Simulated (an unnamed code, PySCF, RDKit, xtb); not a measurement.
# CH5AlBO+: a search for the lowest isomer, part 3 of 3

Task: start from the formula CH5AlBO+ (charge +1), draw up candidate structures, narrow them down in stages, and characterise the one that lies lowest at 298.15 K.

xtb, the unnamed code and PySCF; isolated molecules. The steps go on from the part before.

## 16. NMR shieldings (GIAO PBE0/pcSseg-1)

An in-house driver calls PySCF's response routines at GIAO PBE0/pcSseg-1; it has no typed input.

The log of the run:

```text
coarse grid: 7984 points
cycle   1  E = -383.0219351439  dE =  4.200e-01  |g| = 6.609e-01  |ddm| = 2.567e+00
cycle   2  E = -382.8580089006  dE =  1.639e-01  |g| = 1.156e+00  |ddm| = 8.386e-01
cycle   3  E = -383.1008156045  dE = -2.428e-01  |g| = 1.211e-01  |ddm| = 5.501e-01
cycle   4  E = -383.1041561397  dE = -3.341e-03  |g| = 3.144e-02  |ddm| = 1.099e-01
cycle   5  E = -383.1043790593  dE = -2.229e-04  |g| = 7.339e-03  |ddm| = 2.245e-02
cycle   6  E = -383.1043905651  dE = -1.151e-05  |g| = 1.117e-03  |ddm| = 6.805e-03
cycle   7  E = -383.1043908395  dE = -2.744e-07  |g| = 1.354e-04  |ddm| = 9.692e-04
final grid: 72376 points
cycle   8  E = -383.1364100455  dE = -7.451e-06  |g| = 1.024e-02  |ddm| = 1.457e-02
cycle   9  E = -383.1363718823  dE =  3.816e-05  |g| = 1.774e-02  |ddm| = 1.227e-02
cycle  10  E = -383.1364295094  dE = -5.763e-05  |g| = 1.111e-03  |ddm| = 8.036e-03
cycle  11  E = -383.1364297761  dE = -2.666e-07  |g| = 1.518e-04  |ddm| = 7.111e-04
cycle  12  E = -383.1364297816  dE = -5.519e-09  |g| = 3.637e-05  |ddm| = 1.326e-04
cycle  13  E = -383.1364297819  dE = -3.101e-10  |g| = 8.135e-06  |ddm| = 3.698e-05
converged SCF energy = -383.1364297819

GIAO shielding tensors (ppm)
atom      isotropic    diamagn.    paramagn.     s11        s22        s33       span
  0 C      198.371     257.156     -58.785    193.375    193.594    208.144     14.768
  1 Al     368.477     792.187    -423.710    160.462    333.412    611.559    451.097
  2 B       72.728     207.736    -135.008      3.432      5.399    209.352    205.920
  3 O      157.428     393.796    -236.368     33.285     65.605    373.394    340.108
  4 H       29.207      28.496       0.711     24.600     25.931     37.090     12.490
  5 H       29.218      27.480       1.738     24.607     25.925     37.121     12.514
  6 H       29.220      25.563       3.658     24.609     25.922     37.130     12.521
  7 H       26.099      27.154      -1.055     22.866     24.019     31.413      8.548
  8 H       26.100      26.587      -0.487     22.866     24.017     31.417      8.551
```

Isotropic shieldings, averaged over atoms that the bond graph makes equivalent (absolute, not shifts):

```csv
atoms,shielding (ppm)
C1,198.4
Al2,368.5
B3,72.7
O4,157.4
"H5, H6, H7",29.22
"H8, H9",26.10
```

## 17. One electron fewer at the same geometry (PBE0/def2-TZVPD)

Input file input.yaml:

```yaml
crystal:
  periodic: [false, false, false]
  atoms:
    - symbol: C
      position_ang: [2.676390, -0.059609, -0.831150]
    - symbol: Al
      position_ang: [-1.561341, -1.265298, 0.425548]
    - symbol: B
      position_ang: [1.288964, -0.455621, -0.420663]
    - symbol: O
      position_ang: [0.147279, -0.780287, -0.082831]
    - symbol: H
      position_ang: [2.637265, 0.832259, -1.479043]
    - symbol: H
      position_ang: [3.282573, 0.174641, 0.059894]
    - symbol: H
      position_ang: [3.157300, -0.882239, -1.386258]
    - symbol: H
      position_ang: [-1.968980, -0.443706, 1.687740]
    - symbol: H
      position_ang: [-2.095361, -2.353929, -0.556258]
basis:
  gaussian:
    orbitals: def2-TZVPD
total_charge: 2
magnetization:
  spin_polarized: true
  initial_magnetization: 1
hamiltonian:
  xc: {name: PBE0}
```

Started as:

```sh
$ dft run input.yaml --threads 2 --pin off --max-ram 4350MiB --events-out events.jsonl --progress --plain --runs-dir runs
```

The log of the run, shortened:

```text
Warning: RAYON_NUM_THREADS=2 ignored (pool sized by the plan → 2); use --threads N
[... 2 set-up lines as earlier in the session ...]
[...]
1072 factors; their error is unknown
[...]
mean field -10411.97948414 eV, -382.6331885492 hartree, gradient 3.7e-5 eV, S^2 0.772951; 0 other end points of the search recorded, 0 dependent functions left out
reference -10411.97952210 eV, -382.6331899438 hartree; 18, 17 occupied and 184, 185 virtual orbitals, 1072 factors
Total energy: -10411.97952210 eV, -382.6331899438 hartree
```

Wall time 3.9 s (2 threads of Intel Xeon Platinum 8559C (Emerald Rapids), shared host); peak memory 0.51 GiB.

Difference from the parent: 16.01 eV.

## 18. One electron more at the same geometry (PBE0/def2-TZVPD)

Input file input.yaml:

```yaml
crystal:
  periodic: [false, false, false]
  atoms:
    - {symbol: C, position_ang: [2.676390, -0.059609, -0.831150]}
    - {symbol: Al, position_ang: [-1.561341, -1.265298, 0.425548]}
    - {symbol: B, position_ang: [1.288964, -0.455621, -0.420663]}
    - {symbol: O, position_ang: [0.147279, -0.780287, -0.082831]}
    - {symbol: H, position_ang: [2.637265, 0.832259, -1.479043]}
    - {symbol: H, position_ang: [3.282573, 0.174641, 0.059894]}
    - {symbol: H, position_ang: [3.157300, -0.882239, -1.386258]}
    - {symbol: H, position_ang: [-1.968980, -0.443706, 1.687740]}
    - {symbol: H, position_ang: [-2.095361, -2.353929, -0.556258]}
basis:
  gaussian: {orbitals: def2-TZVPD}
magnetization: {spin_polarized: true, initial_magnetization: 1}
hamiltonian: {xc: pbe0}
scf: {lower_state_search: off}
```

Started as:

```sh
$ dft run input.yaml --threads 2 --pin off --max-ram 4350MiB --events-out events.jsonl --progress --plain --runs-dir runs
```

The log of the run, shortened:

```text
Warning: RAYON_NUM_THREADS=2 ignored (pool sized by the plan → 2); use --threads N
[... 2 set-up lines as earlier in the session ...]
[...]
1072 factors; their error is unknown
[...]
mean field -10432.59821399 eV, -383.3909128951 hartree, gradient 5.1e-6 eV, S^2 0.758302; 0 other end points of the search recorded, 0 dependent functions left out
reference -10432.59825701 eV, -383.3909144759 hartree; 19, 18 occupied and 183, 184 virtual orbitals, 1072 factors
Total energy: -10432.59825701 eV, -383.3909144759 hartree
Checks for a lower state left out: stability, starts, cluster_reference, orbital_swaps, neighbouring_geometries, increment
```

It took 2.8 s on 2 threads of Intel Xeon Platinum 8559C (Emerald Rapids), shared host.

Parent less the species with the added electron: 4.61 eV.

## 19. The triplet at the same geometry (PBE0/def2-TZVPD)

Input file input.yaml:

```yaml
basis:
  gaussian: {orbitals: def2-TZVPD}
crystal:
  periodic: [false, false, false]
  atoms:
    - symbol: C
      position_ang: [2.676390, -0.059609, -0.831150]
    - symbol: Al
      position_ang: [-1.561341, -1.265298, 0.425548]
    - symbol: B
      position_ang: [1.288964, -0.455621, -0.420663]
    - symbol: O
      position_ang: [0.147279, -0.780287, -0.082831]
    - symbol: H
      position_ang: [2.637265, 0.832259, -1.479043]
    - symbol: H
      position_ang: [3.282573, 0.174641, 0.059894]
    - symbol: H
      position_ang: [3.157300, -0.882239, -1.386258]
    - symbol: H
      position_ang: [-1.968980, -0.443706, 1.687740]
    - symbol: H
      position_ang: [-2.095361, -2.353929, -0.556258]
total_charge: 1
magnetization: {spin_polarized: true, initial_magnetization: 2}
hamiltonian: {xc: pbe0}
```

Started as:

```sh
$ dft run input.yaml --threads 2 --pin off --max-ram 4350MiB --events-out events.jsonl --progress --plain --runs-dir runs
```

The log of the run, shortened:

```text
Warning: RAYON_NUM_THREADS=2 ignored (pool sized by the plan → 2); use --threads N
[... 2 set-up lines as earlier in the session ...]
[...]
1072 factors; their error is unknown
[...]
mean field -10422.62832711 eV, -383.0245263099 hartree, gradient 1.5e-5 eV, S^2 2.010153; 2 other end points of the search recorded, 0 dependent functions left out
reference -10422.62836414 eV, -383.0245276710 hartree; 19, 17 occupied and 183, 185 virtual orbitals, 1072 factors
Total energy: -10422.62836414 eV, -383.0245276710 hartree
```

Wall time 5.1 s (2 threads of Intel Xeon Platinum 8559C (Emerald Rapids), shared host); peak memory 0.53 GiB.

It lies 5.36 eV above the singlet.

## 20. Stability of the closed-shell solution (PBE0/def2-SVP)

Input file calc.py:

```python
from pyscf import gto, dft

molecule = gto.M(
    atom=[
    ('C', (2.676390, -0.059609, -0.831150)),
    ('Al', (-1.561341, -1.265298, 0.425548)),
    ('B', (1.288964, -0.455621, -0.420663)),
    ('O', (0.147279, -0.780287, -0.082831)),
    ('H', (2.637265, 0.832259, -1.479043)),
    ('H', (3.282573, 0.174641, 0.059894)),
    ('H', (3.157300, -0.882239, -1.386258)),
    ('H', (-1.968980, -0.443706, 1.687740)),
    ('H', (-2.095361, -2.353929, -0.556258)),
],
    max_memory=3100,
    basis='def2-svp',
    charge=1,
    verbose=3,
    spin=0,
)

calc0 = dft.RKS(molecule, xc='pbe0')
calc0 = calc0.density_fit(auxbasis='def2-universal-jkfit')
calc0.grids.level = 3
calc0.max_cycle = 100
calc0.kernel()
if not calc0.converged:
    calc0 = calc0.newton().run(calc0.mo_coeff, calc0.mo_occ)

e_final = calc0.e_tot
print('E(%s) = %.9f' % ('PBE0', e_final))
mo_i, mo_e, stable_i, stable_e = calc0.stability(internal=True, external=True, return_status=True)
print('stable: internal', stable_i, 'external', stable_e)
```

Started as:

```sh
$ OMP_NUM_THREADS=2 python calc.py
```

The log of the run:

```text
converged SCF energy = -382.978681259192
E(PBE0) = -382.978681259
<class 'pyscf.df.df_jk.DFRKS'> wavefunction is stable in the internal stability analysis
<class 'pyscf.df.df_jk.DFRKS'> wavefunction is stable in the real -> complex stability analysis
<class 'pyscf.df.df_jk.DFRKS'> wavefunction is stable in the RHF/RKS -> UHF/UKS stability analysis
stable: internal True external True
```

## 21. Summary of results

The summary covers parts 1 to 3.

```
                                                       quantity                                                                               value
                                         lowest structure found                                                         C[B+][O][AlH2], singlet, C1
                                                  next finalist                              [BH+][O][AlH][CH3], singlet, 11.8 kcal/mol higher in G
                      share at equilibrium, among the finalists                                                                             100.0 %
                                                         funnel  97 starts, 52 minima at GFN2-xTB, 8 screening runs, 3 rescued, 3 relaxed, 3 ranked
harmonic wavenumbers, lowest and highest (PBE0-D3(BJ)/def2-SVP)                                                                     6 and 3165 cm⁻¹
                            rotational constants, same geometry                                                        2.209, 0.07011, 0.06885 cm⁻¹
                                  HOMO energy (PBE0/def2-TZVPD)                                                                           -13.49 eV
                                  LUMO energy (PBE0/def2-TZVPD)                                                                            -6.20 eV
                                HOMO–LUMO gap (PBE0/def2-TZVPD)                                                                             7.29 eV
                     lowest excitation (TD-CAM-B3LYP/def2-SVPD)                                                                 5.86 eV (f = 0.000)
                   strongest of the states computed, same level                                                                 9.18 eV (f = 0.583)
            lowest triplet excitation, same level, Tamm-Dancoff                                                                             5.33 eV
                                     vertical ionisation energy                                                                            16.01 eV
                 vertical recombination energy (electron added)                                                                             4.61 eV
                                  vertical triplet less singlet                                                                            +5.36 eV
```

The search ends on `C[B+][O][AlH2]`. The margin of 11.8 kcal/mol over the next finalist is beyond the usual error of the last level; it says nothing of structures that weren't ranked. r2SCAN-D4/def2-SVP, PBE0-D3(BJ)/def2-SVP, HF/def2-TZVP and MP2/def2-TZVP already put its bonding pattern lowest among the structures in one piece. Lowest found is not proven lowest: the search is finite, and each finalist counts with one conformer. Patterns outside the rules of the enumeration were met only by chance.
